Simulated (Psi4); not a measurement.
# CH3InO (In(CO)H3): levels of theory compared

We compute a comparison of 3 runs (HF/3-21G, HF/def2-SVP, UB97-3c/def2-mTZVP) of CH3InO (In(CO)H3). 

The calculation is run with Psi4 1.11.

3 further runs of the same task are left out: 1 that didn't finish, 2 set aside as unsound or not needed.

### 1 The molecule

CH3InO: 6 atoms, total charge 0, spin state singlet. SMILES: `[H][In]([H])([H])<-[C-]#[O+]`. The shape comes from GFN1-xTB, which is rough for such elements, and wasn't checked as a minimum.

Bond lengths: In1–C2 2.441 Å, C2–O3 1.120 Å, In1–H4 1.701 Å, In1–H5 1.700 Å, In1–H6 1.701 Å. Angles: In1–C2–O3 178.1°, C2–In1–H4 93.1°, C2–In1–H5 94.1°, C2–In1–H6 93.2°, H4–In1–H5 119.8°, H4–In1–H6 119.5°, H5–In1–H6 119.7°.

### 2 Energy and forces at HF/3-21G (run 1)

job.inp

```
memory 1600 mb

molecule mol {
  In    -0.02687191    -0.00162516    -1.79370914
  C      0.02161847     0.03297572     2.81932020
  O      0.08518885    -0.00888171     4.93445286
  H      3.18176967     0.00128501    -2.00067195
  H     -1.64228539     2.76618110    -2.02650450
  H     -1.61941970    -2.78995386    -1.93288747
  units bohr
  symmetry c1
  no_reorient
  no_com
}

set {
  puream        true
  e_convergence 1e-09
  d_convergence 1e-08
  scf_type      pk
}

E, wfn = gradient('hf/3-21G', return_wfn=True)
oeprop(wfn, 'QUADRUPOLE', 'LOWDIN_CHARGES', 'MULLIKEN_CHARGES')
print_variables()
```

Started as:

```sh
$ psi4 job.inp job.out -n 1
```

job.out:

```text
[...]
  Running in c1 symmetry.
[...]
  Nuclear repulsion =  197.195829733782858
[...]
  Multiplicity = 1
[...]
  Nalpha       = 33
  Nbeta        = 33
[...]
    Number of basis functions: 55
[...]
   @RHF iter   1: -5827.96537201527099   -3.57975e+00   1.44412e-02 DIIS/ADIIS
[...]
   @RHF iter  11: -5828.51869237589926   -3.63798e-12   6.72593e-09 DIIS
[...]
  @RHF Final Energy: -5828.51869237589926
   => Energetics <=
    Nuclear Repulsion Energy =            197.1958297337828583
    One-Electron Energy =               -8440.9758676670189743
    Two-Electron Energy =                2415.2613455573368810
    Total Energy =                      -5828.5186923758992634
[...]
  -Total Gradient:
     Atom            X                  Y                   Z
    ------   -----------------  -----------------  -----------------
       1        0.000087318851    -0.000222819898     0.004707297155
       2       -0.000561452368     0.000538050417    -0.009616860456
       3        0.000282685340    -0.000412610429    -0.001377147252
       4       -0.020970563385    -0.000051200548     0.002165740613
       5        0.010634358659    -0.018273416392     0.002378209073
       6        0.010527652888     0.018421996849     0.001742760508
[...]
 Multipole Moments:
 ------------------------------------------------------------------------------------
     Multipole            Electronic (a.u.)      Nuclear  (a.u.)        Total (a.u.)
 ------------------------------------------------------------------------------------
 L = 1.  Multiply by 2.5417464519 to convert [e a0] to [Debye]
 Dipole X            :          0.5861150           -0.5854374            0.0006776
 Dipole Y            :         -0.0082436            0.0246801            0.0164365
 Dipole Z            :         38.1731993          -37.4602677            0.7129316
 Magnitude           :                                                    0.7131213
 L = 2.  Multiply by 1.3450342976 to convert [e a0^2] to [Debye ang]
 Quadrupole XX       :        -47.2919255           15.5395238          -31.7524016
 Quadrupole XY       :          0.0251315           -0.0202997            0.0048318
[...]
```

Run time: 3.6 s. Hardware: 1 thread of Intel Xeon Platinum 8259CL at 2.50GHz (Skylake/Cascade Lake), shared host; peak memory 0.2 GiB.

### 3 Energy and forces at HF/def2-SVP (core potential) (run 2)

job.inp

```
memory 1600 mb

molecule geom {
  0 1
  In    -0.014220    -0.000860    -0.949190
  C      0.011440     0.017450     1.491920
  O      0.045080    -0.004700     2.611200
  H      1.683720     0.000680    -1.058710
  H     -0.869060     1.463800    -1.072380
  H     -0.856960    -1.476380    -1.022840
  units angstrom
  symmetry c1
}

set {
  basis def2-SVP
  puream true
  e_convergence 1e-09
  d_convergence 1e-08
  scf_type pk
}

result, w = gradient('scf', return_wfn=True)
```

Started as:

```sh
$ psi4 job.inp job.out -n 1
```

job.out:

```text
[...]
    !!!  WARNING: ECP capability is in beta. Please check occupations closely.  !!!
[...]
  Running in c1 symmetry.
[...]
  Nuclear repulsion =  101.357920285658309
[...]
  Multiplicity = 1
[...]
  Nalpha       = 19
  Nbeta        = 19
[...]
    Number of basis functions: 69
[...]
   @RHF iter   1:  -303.50938728002967   -1.87194e+00   4.01316e-03 ADIIS/DIIS
[...]
   @RHF iter  11:  -303.54915365775190   -2.55795e-12   4.69045e-09 DIIS
[...]
    Orbital Energies [Eh]
    ---------------------
    Doubly Occupied:
       1A    -20.719759     2A    -11.424832     3A     -5.368612
       4A     -3.629267     5A     -3.620893     6A     -3.620884
       7A     -1.563401     8A     -1.022872     9A     -1.009706
      10A     -1.009686    11A     -1.007445    12A     -1.007364
      13A     -0.846416    14A     -0.693764    15A     -0.693760
      16A     -0.673280    17A     -0.512337    18A     -0.397972
      19A     -0.397791
[...]
  @RHF Final Energy:  -303.54915365775190
   => Energetics <=
    Nuclear Repulsion Energy =            101.3579202856583095
    One-Electron Energy =                -691.3740647080112467
    Two-Electron Energy =                 286.4669907646010074
    Total Energy =                       -303.5491536577519014
[...]
 Multipole Moments:
 ------------------------------------------------------------------------------------
     Multipole            Electronic (a.u.)      Nuclear  (a.u.)        Total (a.u.)
 ------------------------------------------------------------------------------------
 L = 1.  Multiply by 2.5417464519 to convert [e a0] to [Debye]
 Dipole X            :         -0.5684650            0.5696358            0.0011708
 Dipole Y            :         -0.0445024            0.0586625            0.0141601
 Dipole Z            :        -37.9767267           38.6363226            0.6595959
 Magnitude           :                                                    0.6597490
[...]
  -Total Gradient:
     Atom            X                  Y                   Z
    ------   -----------------  -----------------  -----------------
       1        0.000136022769    -0.000050485563     0.014186210933
       2       -0.002146128354     0.001327898951    -0.073798648948
       3        0.001850409183    -0.001357952886     0.054744264923
       4       -0.011712873785    -0.000042274553     0.001666612592
       5        0.005946852866    -0.010239402251     0.001766021267
       6        0.005925717321     0.010362216302     0.001435539233
[...]
```

It took 6 s on 1 thread of Intel Xeon Platinum 8259CL at 2.50GHz (Skylake/Cascade Lake), shared host; peak memory 0.23 GiB.

### 4 A single-point energy at UB97-3c/def2-mTZVP (density fitting, core potential) (run 3)

job.in

```
memory 1600 MB

molecule {
  In    -0.014220    -0.000860    -0.949190
  C      0.011440     0.017450     1.491920
  O      0.045080    -0.004700     2.611200
  H      1.683720     0.000680    -1.058710
  H     -0.869060     1.463800    -1.072380
  H     -0.856960    -1.476380    -1.022840
}

set {
  reference uks
  scf_type df
  d_convergence 1e-10
  maxiter 60
}

e, wfn = energy('b97-3c', return_wfn=True)
```

Started as:

```sh
$ psi4 -i job.in -o job.out -n 1
```

job.out:

```text
[...]
    !!!  WARNING: ECP capability is in beta. Please check occupations closely.  !!!
[...]
  Running in c1 symmetry.
[...]
  Nuclear repulsion =  101.357920285658309
[...]
  Multiplicity = 1
[...]
  Nalpha       = 19
  Nbeta        = 19
[...]
    Number of basis functions: 88
[...]
   @DF-UKS iter   1:  -305.29447155398680   -9.24981e-01   7.71954e-03 ADIIS/DIIS
[...]
   @DF-UKS iter  14:  -305.51403666225275   -2.84217e-13   2.60086e-11 DIIS
[...]
   @S^2 Observed:                9.237055565E-14
[...]
    Orbital Energies [Eh]
    ---------------------
    Alpha Occupied:
       1A    -18.889573     2A    -10.055963     3A     -4.480644
       4A     -2.926882     5A     -2.916750     6A     -2.916726
       7A     -1.127032     8A     -0.693607     9A     -0.684407
      10A     -0.684392    11A     -0.682579    12A     -0.682529
      13A     -0.556589    14A     -0.473065    15A     -0.473035
      16A     -0.440387    17A     -0.338782    18A     -0.251603
      19A     -0.251518
    Alpha Virtual:
      20A     -0.107837    21A     -0.107666    22A     -0.030868
      23A      0.017063    24A      0.040667    25A      0.040861
[...]
  @DF-UKS Final Energy:  -305.51403666225275
   => Energetics <=
    Nuclear Repulsion Energy =            101.3579202856583095
    One-Electron Energy =                -692.2666001875815027
    Two-Electron Energy =                 317.3895093162968806
    DFT Exchange-Correlation Energy =     -31.9732578728800370
    Empirical Dispersion Energy =          -0.0216082037464621
    VV10 Nonlocal Energy =                  0.0000000000000000
    Total Energy =                       -305.5140366622527495
[...]
 Multipole Moments:
 ------------------------------------------------------------------------------------
     Multipole            Electronic (a.u.)      Nuclear  (a.u.)        Total (a.u.)
 ------------------------------------------------------------------------------------
 L = 1.  Multiply by 2.5417464519 to convert [e a0] to [Debye]
 Dipole X            :         -0.5636946            0.5696358            0.0059412
 Dipole Y            :         -0.0517486            0.0586625            0.0069139
 Dipole Z            :        -37.9847613           38.6363226            0.6515613
 Magnitude           :                                                    0.6516250
[...]
```

It took 12 s on 1 thread of Intel Xeon Platinum 8259CL at 2.50GHz (Skylake/Cascade Lake), shared host; peak memory 0.51 GiB.

### 5 The series

```
run                                                 level  core potential      task   energy (Eh)  dipole moment (D)  HOMO energy (eV)  LUMO energy (eV)  wall time
  1                                              HF/3-21G            none  gradient  -5828.518692               1.81            -10.74              2.40      3.6 s
  2                          HF/def2-SVP (core potential)            def2  gradient   -303.549154               1.68            -10.82              2.25        6 s
  3  UB97-3c/def2-mTZVP (density fitting, core potential)            def2    energy   -305.514037               1.66             -6.84             -2.93       12 s
```

### 6 Results

```
            quantity          value
 run 3: total energy  -305.51404 Eh
run 3: dipole moment         1.66 D
  run 3: HOMO energy       -6.84 eV
  run 3: LUMO energy       -2.93 eV
run 3: HOMO–LUMO gap        3.91 eV
```

What this shows: The dipole moment (its size) runs from 1.66 D (UB97-3c/def2-mTZVP) to 1.81 D (HF/3-21G). The two ends differ in method and basis and core potential. The HOMO–LUMO gap runs from 3.91 eV (UB97-3c/def2-mTZVP) to 13.15 eV (HF/3-21G). Some runs of one species differ in core potentials or relativity; totals across that change don't compare. In run 1 relativity is left out where basis or elements ask for it. All runs together took 22 s, the longest 12 s.
